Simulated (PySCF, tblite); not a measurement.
# C5H11BO2S: geometry, infrared bands and NMR shifts

Wanted: the infrared bands and NMR shifts of C5H11BO2S (`COB(OC)[C@@H]1C[C@@H]1S`), by calculation.

Programs: tblite 0.8.0 and PySCF 2.14.0, with density-fitted response routines of our own. Each step states its level of theory. These are calculated values for one molecule in the gas phase, unless marked as measured. Atoms are numbered from 0 throughout.

## 1. The starting structure

20 atoms, charge 0, multiplicity 1; geometry from: force field or distance geometry start.

Bonds of the start (Å): C0–O1 1.39, O1–B2 1.46, B2–O3 1.49, O3–C4 1.38, B2–C5 1.57, C5–C6 1.52, C6–C7 1.52, C7–S8 1.80, C7–C5 1.51, C0–H9 1.12, C0–H10 1.13, C0–H11 1.12, C4–H12 1.12, C4–H13 1.10, C4–H14 1.11, C5–H15 1.11, C6–H16 1.09, C6–H17 1.11, C7–H18 1.11, S8–H19 1.42.

## 2. Relaxing the molecule with GFN2-xTB

The job: settings as JSON, then the geometry in Å.

```
{"job": {"kind": "relax", "xc": "GFN2-xTB", "basis": "xTB"}, "charge": 0, "multiplicity": 1}
C     -1.770900    -1.950200     0.217000
O     -0.456700    -1.502300     0.350300
B     -0.405300    -0.044300     0.264400
O     -1.722200     0.601400     0.010700
C     -1.804500     1.861000     0.566800
C      0.816100     0.700300    -0.376700
C      1.606200    -0.163000    -1.344000
C      2.231900     0.309400    -0.042400
S      2.595600    -1.015600     1.120800
H     -1.876400    -3.037700     0.445900
H     -2.479400    -1.340200     0.843000
H     -2.079400    -1.727000    -0.837600
H     -2.521100     2.439500    -0.070500
H     -0.826300     2.369200     0.615300
H     -2.273100     1.762500     1.565200
H      0.706700     1.770500    -0.646600
H      1.907900     0.301300    -2.288500
H      1.370900    -1.249800    -1.349100
H      2.973800     1.115700    -0.194100
H      4.000900    -1.190300     1.147200
```

On the command line:

```
OMP_NUM_THREADS=1 python probes_run.py task.json out
```

The driver reads the jobs from task.json and runs them one after another.

What it wrote:

```text
step      E/eV     max force
  0    -786.78518    3.382
  1    -787.30512    1.692
  2    -787.53274    1.468
  3    -787.61667    0.766
  4    -787.71506    0.551
  5    -787.75452    0.643
  6    -787.82584    0.624
  7    -787.86489    0.447
  8    -787.90965    0.434
  9    -787.93991    0.404
 10    -787.97082    0.420
 11    -788.00056    0.400
 12    -788.03179    0.426
 13    -788.05883    0.352
 14    -788.08245    0.454
 15    -788.10434    0.365
 16    -788.12255    0.358
 17    -788.13589    0.309
 18    -788.14536    0.179
 19    -788.15258    0.172
 20    -788.15779    0.156
 21    -788.16191    0.141
 22    -788.16625    0.137
 23    -788.17111    0.164
 24    -788.17562    0.180
 25    -788.17913    0.153
 26    -788.18201    0.109
 27    -788.18522    0.178
 28    -788.18915    0.218
 29    -788.19350    0.218
 30    -788.19773    0.167
 31    -788.20173    0.161
 32    -788.20549    0.159
 33    -788.20929    0.138
 34    -788.21271    0.143
 35    -788.21599    0.132
 36    -788.21959    0.127
 37    -788.22393    0.176
 38    -788.22868    0.175
 39    -788.23305    0.132
 40    -788.23662    0.146
 41    -788.23957    0.138
 42    -788.24202    0.118
 43    -788.24400    0.100
 44    -788.24543    0.059
 45    -788.24638    0.059
 46    -788.24718    0.061
 47    -788.24814    0.096
 48    -788.24932    0.109
 49    -788.25059    0.101
 50    -788.25180    0.076
 51    -788.25303    0.084
 52    -788.25430    0.087
 53    -788.25552    0.067
 54    -788.25632    0.058
 55    -788.25695    0.061
 56    -788.25764    0.069
 57    -788.25856    0.070
 58    -788.25941    0.058
 59    -788.25998    0.055
 60    -788.26038    0.050
 61    -788.26077    0.052
 62    -788.26118    0.051
 63    -788.26158    0.040
 64    -788.26195    0.043
 65    -788.26234    0.041
 66    -788.26276    0.052
 67    -788.26321    0.052
 68    -788.26364    0.047
 69    -788.26402    0.037
 70    -788.26434    0.045
 71    -788.26463    0.045
 72    -788.26491    0.042
 73    -788.26519    0.051
 74    -788.26543    0.040
 75    -788.26567    0.033
 76    -788.26596    0.046
 77    -788.26645    0.064
 78    -788.26708    0.068
 79    -788.26780    0.054
 80    -788.26840    0.050
 81    -788.26895    0.046
 82    -788.26944    0.064
 83    -788.27008    0.054
 84    -788.27087    0.048
 85    -788.27125    0.044
 86    -788.27165    0.039
 87    -788.27199    0.033
 88    -788.27230    0.035
 89    -788.27254    0.046
 90    -788.27275    0.032
 91    -788.27297    0.033
 92    -788.27324    0.046
 93    -788.27343    0.044
 94    -788.27379    0.043
 95    -788.27433    0.045
 96    -788.27513    0.053
 97    -788.27591    0.073
 98    -788.26236    0.555
 99    -788.27661    0.050
100    -788.27697    0.044
101    -788.27795    0.054
102    -788.27820    0.038
103    -788.27877    0.032
104    -788.27892    0.033
105    -788.27911    0.036
106    -788.27928    0.044
107    -788.27954    0.032
108    -788.27978    0.028
109    -788.28014    0.032
110    -788.28042    0.047
111    -788.28087    0.058
112    -788.28133    0.068
113    -788.28182    0.053
114    -788.28229    0.082
115    -788.28246    0.095
116    -788.28316    0.089
117    -788.28363    0.076
118    -788.28450    0.076
119    -788.28519    0.078
120    -788.28605    0.202
121    -788.28796    0.095
122    -788.28980    0.093
123    -788.29203    0.294
124    -788.29215    0.145
125    -788.29435    0.075
126    -788.29544    0.147
127    -788.29689    0.210
128    -788.29994    0.217
129    -788.30297    0.210
130    -788.30778    0.246
131    -788.31228    0.217
132    -788.30448    0.669
133    -788.31719    0.094
134    -788.31889    0.080
135    -788.32118    0.138
136    -788.32185    0.093
137    -788.32348    0.065
138    -788.32431    0.063
139    -788.32544    0.066
140    -788.32629    0.069
141    -788.32770    0.070
142    -788.32885    0.062
143    -788.32993    0.067
144    -788.33088    0.073
145    -788.33187    0.077
146    -788.33297    0.086
147    -788.33401    0.105
148    -788.33560    0.086
149    -788.33737    0.093
150    -788.33914    0.073
151    -788.34057    0.075
152    -788.34317    0.090
153    -788.34635    0.101
154    -788.34969    0.095
155    -788.35159    0.062
156    -788.35234    0.065
157    -788.35249    0.082
158    -788.35302    0.032
159    -788.35330    0.043
160    -788.35358    0.044
161    -788.35380    0.026
162    -788.35397    0.033
163    -788.35413    0.043
164    -788.35431    0.050
165    -788.35453    0.051
166    -788.35482    0.051
167    -788.35523    0.053
168    -788.35571    0.059
169    -788.35647    0.069
170    -788.35718    0.060
171    -788.35820    0.073
172    -788.35860    0.081
173    -788.35950    0.072
174    -788.36002    0.073
175    -788.36090    0.061
176    -788.36147    0.049
177    -788.36198    0.045
178    -788.36226    0.033
179    -788.36249    0.032
180    -788.36274    0.030
181    -788.36304    0.032
182    -788.36334    0.035
183    -788.36365    0.034
184    -788.36395    0.032
185    -788.36423    0.035
186    -788.36447    0.027
187    -788.36465    0.023
188    -788.36485    0.022
189    -788.36504    0.025
190    -788.36519    0.024
191    -788.36528    0.021
192    -788.36534    0.023
193    -788.36539    0.025
194    -788.36545    0.026
195    -788.36553    0.026
196    -788.36565    0.027
197    -788.36587    0.043
198    -788.36625    0.061
199    -788.36695    0.075
200    -788.36809    0.101
201    -788.36942    0.157
202    -788.37113    0.104
203    -788.37147    0.165
204    -788.37273    0.077
205    -788.37333    0.068
206    -788.37396    0.079
207    -788.37468    0.116
208    -788.37523    0.082
209    -788.37595    0.077
210    -788.37649    0.054
211    -788.37686    0.097
212    -788.37738    0.072
213    -788.37813    0.049
214    -788.37864    0.042
215    -788.37912    0.081
216    -788.37960    0.069
217    -788.38011    0.046
218    -788.38061    0.043
219    -788.38089    0.037
220    -788.38119    0.040
221    -788.38136    0.025
222    -788.38146    0.019
223    -788.38151    0.024
224    -788.38156    0.025
225    -788.38162    0.011
226    -788.38166    0.011
227    -788.38169    0.010
228    -788.38172    0.012
229    -788.38174    0.008
```

Hardware: 1 thread of Arm Neoverse V1, shared host.

Relaxation path: (not every step is listed)

```csv
step,energy from step 0 (eV),largest force (eV/Å)
0,0.0000,3.3824
1,-0.5199,1.6917
2,-0.7476,1.4684
3,-0.8315,0.7665
4,-0.9299,0.5513
5,-0.9693,0.6433
6,-1.0407,0.6238
7,-1.0797,0.4470
8,-1.1245,0.4342
29,-1.4083,0.2183
50,-1.4666,0.0763
71,-1.4795,0.0450
92,-1.4881,0.0460
113,-1.4966,0.0533
134,-1.5337,0.0801
155,-1.5664,0.0616
176,-1.5763,0.0491
197,-1.5807,0.0433
218,-1.5954,0.0429
224,-1.5964,0.0246
225,-1.5964,0.0106
226,-1.5965,0.0108
227,-1.5965,0.0104
228,-1.5965,0.0116
229,-1.5966,0.0085
```

Distances of close pairs at the start and the end, largest changes first:

```csv
bond,before (Å),after (Å),change (Å)
B2–O3,1.488,1.358,-0.130
O1–B2,1.461,1.361,-0.101
S8–H19,1.416,1.328,-0.089
C6–C7,1.519,1.485,-0.035
C0–H10,1.125,1.091,-0.034
C6–H17,1.112,1.079,-0.033
C0–H11,1.121,1.092,-0.029
C4–H12,1.120,1.093,-0.027
```

The next job starts from the end point, and lists it.

## 3. Vibrational analysis with GFN2-xTB

The job: settings as JSON, then the geometry in Å.

```
{"job": {"kind": "ir", "xc": "GFN2-xTB", "basis": "xTB"}, "charge": 0, "multiplicity": 1}
C     -1.512451    -2.152670     0.436378
O     -0.409434    -1.382583     0.006690
B     -0.434954    -0.022339     0.018486
O     -1.566572     0.580178     0.466956
C     -1.749570     1.968986     0.578066
C      0.851134     0.739078    -0.495556
C      1.787018     0.079012    -1.491377
C      2.255603     0.337402    -0.106367
S      2.596192    -1.010311     1.033352
H     -1.168897    -3.181732     0.545051
H     -1.895211    -1.782729     1.388908
H     -2.312464    -2.107265    -0.305258
H     -1.711571     2.448081    -0.404035
H     -0.987952     2.416502     1.221463
H     -2.734103     2.131823     1.018355
H      0.736789     1.811226    -0.626855
H      2.190448     0.673794    -2.297762
H      1.561640    -0.940879    -1.763925
H      2.977845     1.124167     0.065560
H      1.521361    -1.719064     0.708834
```

What it wrote:

```text
mode    cm-1     km/mol
  1      28.9      0.17
  2      33.9      1.49
  3      99.6      0.28
  4     103.5      0.32
  5     133.5      2.50
  6     161.6      3.18
  7     177.8      6.13
  8     205.5      3.19
  9     254.7      4.58
 10     293.3     53.49
 11     320.2      3.62
 12     340.1      3.43
 13     452.1     12.93
 14     516.1     10.59
 15     596.2     57.61
 16     645.3      8.13
 17     678.0      7.81
 18     841.7      5.42
 19     877.9      4.79
 20     942.0      8.30
 21     952.2     12.43
 22    1002.0      0.23
 23    1043.1    100.10
 24    1060.5      6.35
 25    1064.3      7.97
 26    1087.6      0.85
 27    1110.7      6.52
 28    1126.3      3.29
 29    1129.2      1.28
 30    1145.4      9.85
 31    1154.8      4.59
 32    1206.9     71.63
 33    1221.5    295.32
 34    1248.7    357.91
 35    1293.6     99.71
 36    1361.9     92.50
 37    1403.1      4.96
 38    1412.4     13.12
 39    1453.0     13.61
 40    1461.2      3.51
 41    1475.4     10.37
 42    1477.1      5.31
 43    1480.7      3.21
 44    2463.0     20.14
 45    2945.3     36.75
 46    2957.1     30.33
 47    2965.1     32.35
 48    2979.8     28.13
 49    2992.5     26.23
 50    2994.2     20.53
 51    3018.2     36.86
 52    3057.1     13.78
 53    3077.2     26.93
 54    3102.2     20.61
```

Hardware: 1 thread of Arm Neoverse V1, shared host.

The strongest bands and the atoms that carry them (share of the mass-weighted mode):

```csv
cm⁻¹,km/mol,atoms
293,53.5,H19 93 %
596,57.6,B2 62 %
1043,100.1,"C4 16 %, B2 15 %, O3 12 %, O1 10 %"
1207,71.6,"H18 34 %, H15 25 %"
1222,295.3,"O3 31 %, B2 26 %, H18 12 %"
1249,357.9,"B2 47 %, O1 21 %, H18 12 %"
1294,99.7,"H15 27 %, C7 19 %, H18 18 %, B2 11 %"
1362,92.5,"C5 34 %, C7 19 %, H16 14 %, H17 10 %"
```

## 4. Nuclear shieldings: PBE0/pcSseg-1

Same as in step 3 but for these lines:

```diff
@@ -1,2 +1,2 @@
-{"job": {"kind": "ir", "xc": "GFN2-xTB", "basis": "xTB"}, "charge": 0, "multiplicity": 1}
+{"job": {"kind": "nmr", "xc": "PBE0", "basis": "pcSseg-1"}, "charge": 0, "multiplicity": 1}
 C     -1.512451    -2.152670     0.436378
```

Level: GIAO PBE0/pcSseg-1 NMR shielding, non-relativistic, gas phase.

What it wrote:

```text
coarse grid: 17136 points
cycle   1  E = -769.8839296712  dE =  1.278e+00  |g| = 7.566e-01  |ddm| = 3.897e+00
cycle   2  E = -769.7882363502  dE =  9.569e-02  |g| = 1.068e+00  |ddm| = 1.306e+00
cycle   3  E = -769.9915513021  dE = -2.033e-01  |g| = 8.980e-02  |ddm| = 8.070e-01
cycle   4  E = -769.9930517072  dE = -1.500e-03  |g| = 3.470e-02  |ddm| = 1.017e-01
cycle   5  E = -769.9933150697  dE = -2.634e-04  |g| = 9.088e-03  |ddm| = 3.551e-02
cycle   6  E = -769.9933328376  dE = -1.777e-05  |g| = 3.343e-03  |ddm| = 1.265e-02
cycle   7  E = -769.9933350246  dE = -2.187e-06  |g| = 6.654e-04  |ddm| = 3.161e-03
final grid: 160504 points
cycle   8  E = -770.0696824431  dE = -5.328e-05  |g| = 1.377e-02  |ddm| = 3.685e-02
cycle   9  E = -770.0696477472  dE =  3.470e-05  |g| = 1.929e-02  |ddm| = 2.197e-02
cycle  10  E = -770.0697205306  dE = -7.278e-05  |g| = 1.543e-03  |ddm| = 1.359e-02
cycle  11  E = -770.0697210491  dE = -5.185e-07  |g| = 2.116e-04  |ddm| = 1.410e-03
cycle  12  E = -770.0697210574  dE = -8.356e-09  |g| = 9.499e-05  |ddm| = 2.661e-04
cycle  13  E = -770.0697210591  dE = -1.684e-09  |g| = 3.391e-05  |ddm| = 8.556e-05
cycle  14  E = -770.0697210593  dE = -2.046e-10  |g| = 8.253e-06  |ddm| = 2.723e-05
converged SCF energy = -770.0697210593

GIAO shielding tensors (ppm)
atom      isotropic    diamagn.    paramagn.     s11        s22        s33       span
  0 C      134.414     242.084    -107.669    106.848    113.633    182.762     75.914
  1 O      228.748     398.111    -169.363    114.947    238.278    333.018    218.071
  2 B       71.621     196.293    -124.672     51.889     75.424     87.551     35.662
  3 O      224.266     396.670    -172.404     51.959    276.106    344.732    292.772
  4 C      131.684     243.701    -112.017    106.403    107.269    181.379     74.976
  5 C      180.945     253.902     -72.958    145.509    178.998    218.326     72.817
  6 C      167.634     253.994     -86.361    139.279    162.724    200.898     61.620
  7 C      164.989     255.315     -90.327    137.035    156.806    201.124     64.089
  8 S      604.472    1056.696    -452.224    454.758    527.102    831.556    376.798
  9 H       28.045      27.876       0.168     23.355     26.269     34.510     11.155
 10 H       27.710      29.100      -1.390     23.471     25.975     33.684     10.213
 11 H       28.029      28.578      -0.548     23.810     25.357     34.921     11.111
 12 H       27.684      29.670      -1.986     23.789     25.609     33.653      9.864
 13 H       27.652      30.061      -2.409     23.364     26.294     33.297      9.933
 14 H       27.606      27.735      -0.128     23.254     25.721     33.843     10.589
 15 H       31.357      34.444      -3.086     23.594     29.381     41.097     17.502
 16 H       30.675      31.556      -0.881     24.798     26.155     41.071     16.274
 17 H       31.277      32.559      -1.282     25.515     30.701     37.615     12.101
 18 H       30.024      32.073      -2.048     22.514     27.241     40.318     17.803
 19 H       28.420      30.803      -2.383     18.081     28.834     38.346     20.265
```

Wall time 58 s (1 thread of Arm Neoverse V1, shared host); peak memory 1 GiB.

The references, computed at this level on geometries of the same kind, shield at (ppm): 1H TMS 31.72, 13C TMS 186.9, 17O H2O 336.1, 11B BF3·OEt2 100.1, 33S CS2 504. Their shielding less the atom's gives the shift. The references are single molecules in the gas phase, so shifts against H2O, NH3, PH3, H3PO4 or CFCl3 are not on the usual liquid scales and can be off by tens of ppm. Atoms listed in one row are averaged.

```csv
atoms,environment,σ (ppm),δ (ppm),δ scaled to CDCl3
"C0, C4",methyl carbon bonded to O,133.0,53.9,50.7
C7,three-membered-ring carbon,165.0,21.9,15.1
C6,three-membered-ring carbon,167.6,19.3,16.9
C5,three-membered-ring carbon,180.9,6.0,3.9
"H9, H10, H11, H12, H13, H14",hydrogen on a methyl carbon bonded to O,27.79,3.93,3.81
H19,hydrogen on a thiol sulfur,28.42,3.30,–
H18,hydrogen on a three-membered-ring carbon,30.02,1.69,1.70
H16,hydrogen on a three-membered-ring carbon,30.67,1.04,1.09
H17,hydrogen on a three-membered-ring carbon,31.28,0.44,0.52
H15,hydrogen on a three-membered-ring carbon,31.36,0.36,0.44
"O1, O3","oxygen bonded to C, B",226.5,109.6,–
B2,"boron bonded to C, 2 O",71.6,28.4,–
S8,thiol sulfur,604,-101,–
```

The scaled column applies a straight-line fit of computed shieldings to shifts measured in CDCl3, with any fitted terms for Cl, Br or S neighbours (root-mean-square error 0.16 ppm for H, 1.9 ppm for C).

Charges from the same density, by scheme (e):

```csv
atoms,Mulliken,IAO,Hirshfeld,ESP fit
"C0, C4",-0.01,-0.20,-0.03,-0.25
"O1, O3",-0.53,-0.40,-0.16,-0.31
B2,0.73,0.48,0.24,0.66
C5,-0.46,-0.31,-0.13,-0.41
C6,-0.13,-0.28,-0.09,-0.23
C7,-0.33,-0.20,-0.05,-0.24
S8,-0.10,-0.08,-0.09,-0.32
```

Mayer bond orders: C0–O1 0.88, O1–B2 1.12, B2–O3 1.16, O3–C4 0.89, B2–C5 0.90, C5–C6 0.93, C6–C7 0.94, C7–S8 1.03, C7–C5 0.91.

Ring of atoms C5, C6, C7: NICS(0) -44.4, NICS(1) -8.5, NICS(1)zz -23.0 ppm (means of both faces).

In rings of three or four atoms NICS is ruled by the nearby σ bonds, so it says little on aromaticity.

The fields below are evaluated on a grid from the run's orbitals.

Frontier orbitals at PBE0/pcSseg-1, with the share of their density that lies nearest to each atom:

```csv
orbital,energy (eV),lies on
HOMO,-6.17,"S8 69 %; H19 8 %; C6, C7 about 6 % each"
LUMO,0.70,"B2 35 %; O1, O3 about 8 % each; C7 8 %"
```

ELF in a plane through or near 9 of the atoms.

Ten even steps from ' ' (0.00) to '@' (1.00):
```
                                                        
                                                        
                                                        
                                                        
          ==++--....::..                                
        %%@@@@@@##==##**--    **@@%%--                  
        %%@@@@@@##==::++::  ==@@@@@@++                  
        ..------==####--    ==@@@@%%--    ..            
              ::##====##====##--::====::--::..          
            --**%%%%####::::@@##--****####++::          
              ..----::::....==++--::++%%%%**::          
              ....  ..##%%%%==        ::::..            
          ..==##%%**++##++**%%::                        
            --****::::++++##**..  ..    ....            
              ..==%%@@##::  ..          ....            
              ..%%@@@@@@@@                              
                ##@@@@@@%%                              
                  ....                                  
                                                        
                                                        
```
The map spans 11.0 Å across and 11.4 Å up, centred on the molecule. Atoms in the plane (x, y in Å): C0 (-1.7, -2.1), O1 (-0.5, -1.3), B2 (-0.4, 0.0), O3 (-1.6, 0.7), C4 (-1.7, 2.1), C5 (1.0, 0.7), H9 (-1.5, -3.1), H14 (-2.8, 2.3), H15 (1.0, 1.8).

log10 of the density (e/Å³) in the same plane.

Ten even steps from '0' (-4.0) to '9' (1.5):
```
0000000000000000000000000000
0000000000000000000000000000
0000000011111000000000000000
0000112223332210000000000000
0001234445544322221000000000
0012456677765444443211000000
0012456779866456665433210000
0011345667765567776544432100
0000234578976677877665432100
0000134578877777777776542200
0000124456667766667766532100
0000234455678865555655432100
0001245677788875544544331100
0001245679877765444443321000
0000234567765544333333210000
0000123456765321122211000000
0000012344544210000000000000
0000000122222100000000000000
0000000000000000000000000000
0000000000000000000000000000
```
The map spans 11.0 Å across and 11.4 Å up, centred on the molecule. Atoms in the plane (x, y in Å): C0 (-1.7, -2.1), O1 (-0.5, -1.3), B2 (-0.4, 0.0), O3 (-1.6, 0.7), C4 (-1.7, 2.1), C5 (1.0, 0.7), H9 (-1.5, -3.1), H14 (-2.8, 2.3), H15 (1.0, 1.8).

On the surface of density 0.002 e/bohr³ the electrostatic potential runs from -1.28 V near S8 to 0.90 V near H12.

## 5. Results

```
                                                               quantity                                   value
                              strongest single infrared mode (GFN2-xTB)                   1249 cm⁻¹, 358 km/mol
                                           zero-point energy (GFN2-xTB)                           98.1 kcal/mol
13C shifts against TMS (PBE0/pcSseg-1, means over atoms taken as alike)               53.9, 21.9, 19.3, 6.0 ppm
 1H shifts against TMS (PBE0/pcSseg-1, means over atoms taken as alike)  3.93, 3.30, 1.69, 1.04, 0.44, 0.36 ppm
17O shifts against H2O (PBE0/pcSseg-1, means over atoms taken as alike)                               109.6 ppm
                            11B shifts against BF3·OEt2 (PBE0/pcSseg-1)                                28.4 ppm
                                 33S shifts against CS2 (PBE0/pcSseg-1)                                -101 ppm
                                  surface potential, least and greatest                      -1.28 V and 0.90 V
```

**Reading.** The optimisation took 229 steps and gained 1.597 eV; among the close pairs (by a distance rule), B2–O3 changed most, from 1.488 to 1.358 Å. All 54 modes are real, so the xTB geometry is a minimum. The strongest single mode, at 1249 cm⁻¹, is carried by B2, O1, H18. Unscaled tight-binding wavenumbers are off by several per cent, some by more. Its intensities can rank the bands wrongly. C0, C4 (mean) (methyl carbon bonded to O) lies farthest downfield among carbon, at 53.9 ppm; pulled downfield by the heteroatom. The most deshielded hydrogen is H9, H10, H11, H12, H13, H14 (mean) (hydrogen on a methyl carbon bonded to O), at 3.93 ppm: its carbon carries O, which withdraws density. At PBE0/pcSseg-1: The largest span, 377 ppm, is at S8, where the paramagnetic term is -452 ppm.
